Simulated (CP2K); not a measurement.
Runs of CP2K 2026.2 on CsLiCr2Te2S3. Symmetry: P3m1, No. 156, trigonal system. Conventional cell: a = 3.604 Å, b = 3.604 Å, c = 19.067 Å, α = 90.00°, β = 90.00°, γ = 120.00°. Cs (site symmetry 3m) has 3 S at 3.38 Å and 6 Cs at 3.60 Å and 3 Te at 3.77 Å as nearest neighbours. Around Li (site symmetry 3m) lie 6 S at 2.63 to 2.66 Å. Around Cr (site symmetry 3m) lie 3 S at 2.40 Å and 3 Te at 2.74 Å. Cr (site symmetry 3m) is surrounded by 6 S at 2.43 to 2.45 Å. Te (site symmetry 3m) has 6 Te at 3.60 Å and 3 Cs at 3.77 Å as nearest neighbours. Te (site symmetry 3m) is surrounded by 3 Cr at 2.74 Å. S (site symmetry 3m) has 3 Cr at 2.45 Å and 3 Li at 2.63 Å as nearest neighbours. S (site symmetry 3m) has 3 Cr at 2.40 Å and 3 Li at 2.66 Å as nearest neighbours. The cell was built by a generator and needn't be a form met in nature.

```tsv
level	cutoff of the non-local correlation (Ry)	pressure (GPa)	moment (μB)	largest force (eV/Å)
r2SCAN	-	-	5.75	-
RPBE	-	-	5.66	-
PBEsol	-	(a)	5.64	0.20
LDA	-	-3.2	5.63	0.38
vdW-DF-cx	300	-	5.65	-
```

Alike in all rows: task band structure; potentials or basis POTENTIAL_UZH Cs GTH-PBE-q9, Li GTH-PBE-q3, Te GTH-PBE-q6, S GTH-PBE-q6; GTH_POTENTIALS Cr GTH-PBE-q14; TZVP-MOLOPT-PBE-GTH, TZVP-MOLOPT-SR-GTH basis; spin collinear, ferromagnetic start; cell as given; k mesh 9 × 9 × 2; smearing fermi-dirac 0.05 eV.

Task: Estimate the missing entries.

Result: (a) -1.6.

Caveats: the potentials were made for another functional, which shifts forces and pressure; the basis of atomic orbitals isn't converged, which shifts pressures, moduli and gaps; only a ferromagnetic start was run, and an antiferromagnetic order may lie lower in energy; the gradient functional as typed is unsteady where the spins cancel, so forces, pressure and what rests on them aren't listed (some runs).

Runs at the PBE level aren't shown here.

Wall time of the runs with 9 atoms in the input: LDA band structure, 2.5 min; PBEsol band structure, 3.8 min; RPBE band structure, 3.9 min; vdW-DF-cx band structure, 3.9 min; r2SCAN band structure, 9.8 min. They ran on 6 MPI ranks of various AMD EPYC and Intel Xeon processors. Launch command: `OMP_NUM_THREADS=1 mpirun -n 6 cp2k.psmp -i cslicr2te2s3_bands.inp -o cslicr2te2s3_bands.out`. Each time covers all that its run computed. The hosts were shared with other jobs, which can slow a run.
